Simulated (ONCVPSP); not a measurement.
# Si: generating and testing an ONCV potential

Aim: build the potential from the settings below, then test how well it stands in for the atom: other configurations, scattering, ghost states and the plane-wave cutoff that it needs.

Program: ONCVPSP 4.0.1.1 (patched build). Reference atom: PBEsol, scalar-relativistic, spherical and spin-unpolarised. All values are calculated.

## 1. The design

Typed settings, in words:

- element: silicon (Si, Z = 14)
- type: optimised norm-conserving Vanderbilt (ONCV)
- frozen core: [He]
- valence charge: 12
- reference configuration: 2s2 2p6 3s2 3p2
- partial waves: 2s+3s: rc 0.90 bohr, ncon 4, nbas 7, qcut 13.8 1/bohr, 2 projectors; 2p+3p: rc 0.95 bohr, ncon 4, nbas 8, qcut 16.5 1/bohr, 2 projectors; d scattering state at 0.37 Ha: rc 0.85 bohr, ncon 4, nbas 7, qcut 11.8 1/bohr, local
- local potential: the d channel
- core correction: polynomial model core, fcfact 0.55

An earlier all-electron run gives the scale for the radii.

All-electron outer shells of the reference configuration (PBEsol, scalar-relativistic, ld1.x):

| shell | level (eV) | outermost node (bohr) | outermost maximum (bohr) |
| --- | --- | --- | --- |
| 1s | -1782.33 | – | 0.07 |
| 2s | -139.13 | 0.15 | 0.45 |
| 2p | -95.42 | – | 0.39 |
| 3s | -10.77 | 0.72 | 1.80 |
| 3p | -4.06 | 0.72 | 2.17 |

## 2. Generation

The input, Si.dat:

```
# ATOM AND REFERENCE CONFIGURATION
# atsym  z   nc   nv     iexc    psfile
  Si 14.00    1    4  -116133      upf
#
#   n    l    f
    1    0    2.00
    2    0    2.00
    2    1    6.00
    3    0    2.00
    3    1    2.00
#
# PSEUDOPOTENTIAL AND OPTIMIZATION
# lmax
    2
#
#   l,   rc,      ep,       ncon, nbas, qcut
    0    0.90    0.00    4    7   13.80
    1    0.95    0.00    4    8   16.50
    2    0.85    0.37    4    7   11.80
#
# LOCAL POTENTIAL
# lloc, lpopt,  rc(5),   dvloc0
    2    5    0.85    0.00
#
# VANDERBILT-KLEINMAN-BYLANDER PROJECTORs
# l, nproj, debl
    0    2    1.40
    1    2    2.50
    2    0    2.20
#
# MODEL CORE CHARGE
# icmod, fcfact, rcfact
    1    0.55    0.00
#
# LOG DERIVATIVE ANALYSIS
# epsh1, epsh2, depsh
   -7.00    5.00    0.04
#
# OUTPUT GRID
# rlmax, drl
    6.00    0.01
#
# TEST CONFIGURATIONS
# ncnf
    4
# nvcnf
#   n    l    f
    4
    2    0    2.00
    2    1    6.00
    3    0    2.00
    3    1    1.00
#
    4
    2    0    2.00
    2    1    6.00
    3    0    2.00
    3    1    0.00
#
    4
    2    0    2.00
    2    1    6.00
    3    0    1.00
    3    1    0.00
#
    4
    2    0    2.00
    2    1    6.00
    3    0    0.00
    3    1    0.00
#
```

Command:

```console
$ oncvpsp.x < Si.dat > Si.out
```

The output, Si.out (without the consistency checks and plot data):

```text
ONCVPSP  (Optimized Norm-Conservinng Vanderbilt PSeudopotential)
scalar-relativistic version 4.0.1.1, modified

#   n    l    f        energy (Ha)
    1    0    2.00    -6.5499530E+01
    2    0    2.00    -5.1128559E+00
    2    1    6.00    -3.5067963E+00
    3    0    2.00    -3.9574212E-01
    3    1    2.00    -1.4909905E-01

Reference configufation results
  iterations    28
  all-electron total energy (Ha)   -2.89298588D+02

Begin loop to  construct optimized pseudo wave functions
and semi-local pseudopoentials for all angular momenta

Calculating optimized projector #   1

 for l=   0

    Fraction of norm inside rc  0.903944
    Optimizing pswf for qcut=  13.80 a_B^-1,  ecut=  95.22 Ha
    Residual kinetic energy error=  6.97D-07 Ha

    Energy error per electron        Cutoff
         Ha          eV             Ha
         0.01000     0.27211       22.67
         0.00100     0.02721       53.97
         0.00010     0.00272       71.32
         0.00001     0.00027       83.08

Calculating optimized projector #   2

 for l=   0

    Fraction of norm inside rc  0.039000
    Optimizing pswf for qcut=  13.80 a_B^-1,  ecut=  95.22 Ha
    Residual kinetic energy error=  1.18D-06 Ha

    Energy error per electron        Cutoff
         Ha          eV             Ha
         0.01000     0.27211       17.12
         0.00100     0.02721       36.22
         0.00010     0.00272       65.28
         0.00001     0.00027       81.72

Calculating optimized projector #   1

 for l=   1

    Fraction of norm inside rc  0.919699
    Optimizing pswf for qcut=  16.50 a_B^-1,  ecut= 136.12 Ha
    Residual kinetic energy error=  2.84D-07 Ha

    Energy error per electron        Cutoff
         Ha          eV             Ha
         0.01000     0.27211       80.86
         0.00100     0.02721       97.59
         0.00010     0.00272      111.04
         0.00001     0.00027      121.88

Calculating optimized projector #   2

 for l=   1

    Fraction of norm inside rc  0.026073
    Optimizing pswf for qcut=  16.50 a_B^-1,  ecut= 136.12 Ha
    Residual kinetic energy error=  1.03D-07 Ha

    Energy error per electron        Cutoff
         Ha          eV             Ha
         0.01000     0.27211       60.44
         0.00100     0.02721       82.99
         0.00010     0.00272      100.90
         0.00001     0.00027      115.05

   Wellstate for l =  2  n =  3
     eigenvalue =   0.3700
     asymptotic potential =   0.8700
     half-point radius =  3.9302

Calculating optimized projector #   1

 for l=   2

    Fraction of norm inside rc  0.013927
    Optimizing pswf for qcut=  11.80 a_B^-1,  ecut=  69.61 Ha
    Residual kinetic energy error=  1.82D-05 Ha

    Energy error per electron        Cutoff
         Ha          eV             Ha
         0.01000     0.27211       15.12
         0.00100     0.02721       34.79
         0.00010     0.00272       55.71
         0.00001     0.00027       77.30

Construct Vanderbilt / Kleinmman-Bylander projectors

B matrix Hermiticity error, ll=   0
   1   2    5.0826E-04

  Orthonormal projector coefficients  1.6800E+01  3.5916E+00

B matrix Hermiticity error, ll=   1
   1   2    2.4895E-04

  Orthonormal projector coefficients -1.1046E+01 -2.2604E+00

Model core correction analysis
  based on d2Exc/dn_idn_j

d2excae - all-electron derivatives

   -8.120640D-02   -7.376704D-02   -3.213651D-03   -1.702001D-03
   -7.387160D-02   -8.062467D-02   -3.240573D-03   -2.327460D-03
   -3.727357D-03   -3.688375D-03   -2.216992D-04   -1.222104D-04
   -1.930940D-03   -2.527269D-03   -1.232240D-04   -9.661916D-05

d2excps - pseudofunction derivatives with no core correction

   -8.260725D-02   -7.808954D-02   -3.619859D-03   -2.118328D-03
   -7.819355D-02   -8.084317D-02   -3.384708D-03   -2.299822D-03
   -4.133873D-03   -3.832425D-03   -2.627663D-04   -1.448369D-04
   -2.347262D-03   -2.499598D-03   -1.458499D-04   -9.639581D-05

rms 2nd derivative error    1.583035E-03

Polynomial model core charge

d2excps - pseudofunction derivatives with core correction

   -7.531708D-02   -7.625323D-02   -3.002017D-03   -2.014123D-03
   -7.635629D-02   -7.997606D-02   -3.227318D-03   -2.246876D-03
   -3.515523D-03   -3.675018D-03   -2.105756D-04   -1.361279D-04
   -2.242991D-03   -2.446648D-03   -1.371409D-04   -9.340692D-05

rms 2nd derivative error    1.727676E-03

Pseudoatom total energy -100.314892

Diagnostic tests using Vanderbilt-Kleinman-Bylander pseudopotentials
  1 or more projectors used as specified by nproj input data

   l    rcore       rmatch      e in        delta e   norm test  slope test

   0   0.9045223   0.9319856  -5.1128559   0.0000016   1.0001799   1.0001792
   0   0.9045223   0.9319856  -0.3957421   0.0000158   1.0000764   1.0000651

   1   0.9545553   0.9835377  -3.5067963  -0.0000155   1.0001700   1.0001857
   1   0.9545553   0.9835377  -0.1490990   0.0000115   1.0000847   1.0000787

   2   0.8519998   0.8778683   0.3700000   0.0000524   1.0000026   1.0000026

 Testing for bound ghosts
   n   l    E NL Schr. Eq   E Basis Diag.   E Cutoff

   1   0       -5.112854       -5.112788    231.23
   2   0       -0.395726       -0.008517    231.23

   2   1       -3.506812       -3.506717    333.04
   3   1       -0.149088        0.300860    333.04

 Testing for highly-localized positive-energy ghosts
       l    <radius>/rc     E Basis Diag.   E Cutoff

Test configuration 0

   n   l     f        eae           eps        diff
   1   0  2.0000  -65.49952994
   2   0  2.0000   -5.11285586   -5.11285429    1.56D-06
   2   1  6.0000   -3.50679635   -3.50681181   -1.55D-05
   3   0  2.0000   -0.39574212   -0.39572634    1.58D-05
   3   1  2.0000   -0.14909905   -0.14908757    1.15D-05

    Total energies and differences
      AE_ref= -2.89298588D+02  AE_tst= -2.89298588D+02  dif=  0.00D+00
      PS_ref= -1.00314892D+02  PS_tst= -1.00314892D+02  dif= -2.84D-14
      PSP excitation error=  2.84D-14

Test configuration 1

   n   l     f        eae           eps        diff
   1   0  2.0000  -65.85509005
   2   0  2.0000   -5.46168358   -5.46155292    1.31D-04
   2   1  6.0000   -3.85617563   -3.85547859    6.97D-04
   3   0  2.0000   -0.69776342   -0.69774043    2.30D-05
   3   1  1.0000   -0.42727566   -0.42722864    4.70D-05

    Total energies and differences
      AE_ref= -2.89298588D+02  AE_tst= -2.89015148D+02  dif=  2.83D-01
      PS_ref= -1.00314892D+02  PS_tst= -1.00031463D+02  dif=  2.83D-01
      PSP excitation error=  1.15D-05

Test configuration 2

   n   l     f        eae           eps        diff
   1   0  2.0000  -66.30401442
   2   0  2.0000   -5.89530211   -5.89505621    2.46D-04
   2   1  6.0000   -4.29091652   -4.28885736    2.06D-03
   3   0  2.0000   -1.04697095   -1.04691722    5.37D-05

    Total energies and differences
      AE_ref= -2.89298588D+02  AE_tst= -2.88428498D+02  dif=  8.70D-01
      PS_ref= -1.00314892D+02  PS_tst= -9.94448811D+01  dif=  8.70D-01
      PSP excitation error=  7.98D-05

Test configuration 3

   n   l     f        eae           eps        diff
   1   0  2.0000  -66.88270714
   2   0  2.0000   -6.44913824   -6.45054211   -1.40D-03
   2   1  6.0000   -4.84567748   -4.84376310    1.91D-03
   3   0  1.0000   -1.44638062   -1.44645931   -7.87D-05

    Total energies and differences
      AE_ref= -2.89298588D+02  AE_tst= -2.87182718D+02  dif=  2.12D+00
      PS_ref= -1.00314892D+02  PS_tst= -9.81990589D+01  dif=  2.12D+00
      PSP excitation error=  3.73D-05

Test configuration 4

psatom: WARNING lschvkbb convergence error n,l,iter=   3   1   4
ea(ii),et,emin,emax -1.620797E-01 -1.782877E-01 -1.782877E-01 -1.782877E-01
run_config: WARNING for fully non-local PS atom, stg. 1
 WARNING no output for configuration 5
```

Run time: 4.9 s. Hardware: 1 thread of Neoverse-N1, shared host.

Partial waves on a coarse radial grid (AE all-electron, PS pseudo):

```tsv
r (bohr)	2s AE	2s PS
0.047	-0.6195	0.2068
0.095	-0.4869	0.4128
0.142	-0.0958	0.6042
0.190	0.3409	0.7838
0.237	0.7122	0.9395
0.285	1.0025	1.0735
0.332	1.1971	1.1763
0.380	1.3166	1.2507
0.427	1.3697	1.2924
0.475	1.3739	1.3041
0.522	1.3423	1.2882
0.570	1.2847	1.2479
0.617	1.2119	1.1895
0.665	1.1278	1.1160
0.712	1.0407	1.0354
0.760	0.9508	0.9489
0.807	0.8644	0.8639
0.855	0.7797	0.7795
0.902	0.7013	0.7012
0.950	0.6267	0.6266
0.997	0.5594	0.5593
1.045	0.4964	0.4964
1.092	0.4405	0.4404
1.140	0.3889	0.3889
1.187	0.3436	0.3435
1.235	0.3021	0.3021
```

Densities times 4π (e/bohr³); a dash where the program caps the true core:

```tsv
r (bohr)	pseudo valence	true core	model core
0.047	48.78	–	852.4
0.142	87.93	421.2	350.4
0.237	121.3	33.74	33.74
0.332	117.1	2.845	2.845
0.427	85.65	0.246	0.246
0.522	51.8	0.02219	0.02219
0.617	28.33	0.002036	0.002036
0.712	15.11	0.0001914	0.0001914
0.807	8.222	1.831e-05	1.831e-05
0.902	4.655	1.717e-06	1.717e-06
0.997	2.794	1.864e-07	1.864e-07
1.092	1.824	0	0
1.187	1.319	0	0
```

## 3. Transferability, from the output's test configurations

1 test gave no usable energy difference (2s2 2p6 3s0 3p0).

The tests as a table, with energies relative to 2s2 2p6 3s2 3p2.

| valence configuration | charge | ΔE all-electron (eV) | error AE − PS (meV) |
| --- | --- | --- | --- |
| 2s2 2p6 3s2 3p1 | +1 | 7.713 | +0.3 |
| 2s2 2p6 3s2 3p0 | +2 | 23.676 | +2.2 |
| 2s2 2p6 3s1 3p0 | +3 | 57.576 | +1.0 |

## 4. Does it scatter like the atom?

Taken from the files of the generation run. The phase is arctan(r·R′/R) of the radial function R, unwrapped, with energies in Ha. A pole is an energy at which the radial function vanishes at the test radius. The pseudo phase is shifted by a multiple of π to meet the all-electron one at the reference energy. Levels narrower than the energy grid can be missing from the poles. The last column is the largest difference on the grid between −0.5 and +0.5 Ha.

| channel | radius (bohr) | reference (Ha) | poles AE | poles PS | window around the reference with phases within 0.05 rad (Ha) | largest difference near zero (rad) |
| --- | --- | --- | --- | --- | --- | --- |
| s | 0.92 | -0.40 | -3.59 | -3.59 | the whole range | 0.000 |
| p | 0.97 | -0.15 | -2.56 | -2.56 | the whole range | 0.000 |
| d | 0.86 | 0.37 | none | none | the whole range | 0.000 |

Phases (rad) along the scan:

```tsv
E (Ha)	s AE	s PS	p AE	p PS
-6.96	0.090	0.090	1.009	1.009
-6.32	-0.532	-0.532	0.902	0.903
-5.68	-1.014	-1.014	0.715	0.715
-5.04	-1.285	-1.285	0.326	0.326
-4.40	-1.444	-1.444	-0.428	-0.428
-3.76	-1.548	-1.548	-1.092	-1.092
-3.12	-1.625	-1.625	-1.415	-1.415
-2.48	-1.688	-1.688	-1.588	-1.588
-1.84	-1.744	-1.744	-1.704	-1.704
-1.20	-1.797	-1.797	-1.797	-1.797
-0.56	-1.851	-1.851	-1.885	-1.885
0.08	-1.910	-1.910	-1.979	-1.979
0.72	-1.977	-1.977	-2.091	-2.091
1.36	-2.057	-2.057	-2.237	-2.236
2.00	-2.159	-2.159	-2.439	-2.439
2.64	-2.293	-2.293	-2.728	-2.726
3.28	-2.476	-2.475	-3.104	-3.101
3.92	-2.724	-2.722	-3.498	-3.493
4.56	-3.039	-3.036	-3.815	-3.811
```

## 5. Convergence and ghost test

Read off the output, the cutoffs (Ha) at which the residual kinetic energy of the hardest occupied pseudo-wave falls to 1 and 0.1 mHa per electron: 98 Ha and 111 Ha.

The program's own ghost test: no bound ghost flagged; no localised positive-energy state flagged.

Cutoff (Ha) at which the first wave of each channel reaches a given error (Ha per electron):

```tsv
error	s	p	d
1.0e-02	22.7	80.9	15.1
3.2e-03	35.3	89.8	24.3
1.0e-03	54.0	97.6	34.8
3.2e-04	63.4	104.7	45.6
1.0e-04	71.3	111.0	55.7
3.2e-05	77.7	116.4	65.0
1.0e-05	83.1	121.9	77.3
```

## 6. Outcome

```
                                                quantity                                            value
  cutoffs for 1 and 0.1 mHa per electron, occupied waves                                 98 Ha and 111 Ha
                                            bound ghosts                                       none found
                                          GHOST(+) flags                               none at low energy
                            largest test error (AE − PS)  +2.2 meV, for 2s2 2p6 3s2 3p0 (1 test unsolved)
largest phase difference near zero energy, channels read                                        0.000 rad
 rms error of d²Exc/dn², without and with the model core                                1.58 and 1.73 mHa
```

In words: By total energies transferability is very good where solved: the largest error is 2.2 meV on 23.7 eV, for 2s2 2p6 3s2 3p0. Of the tests 1 gave no usable energy difference, which is a warning in itself. The potential is very hard: the looser tolerance needs 98 Ha. At the looser tolerance the 2p wave is the slowest; 3p needs 83 Ha. It is free of bound ghosts as far as tested. Near zero energy the phases of the channels with partial waves agree within 0.001 rad. These are tests on the free atom; a crystal test is still owed.
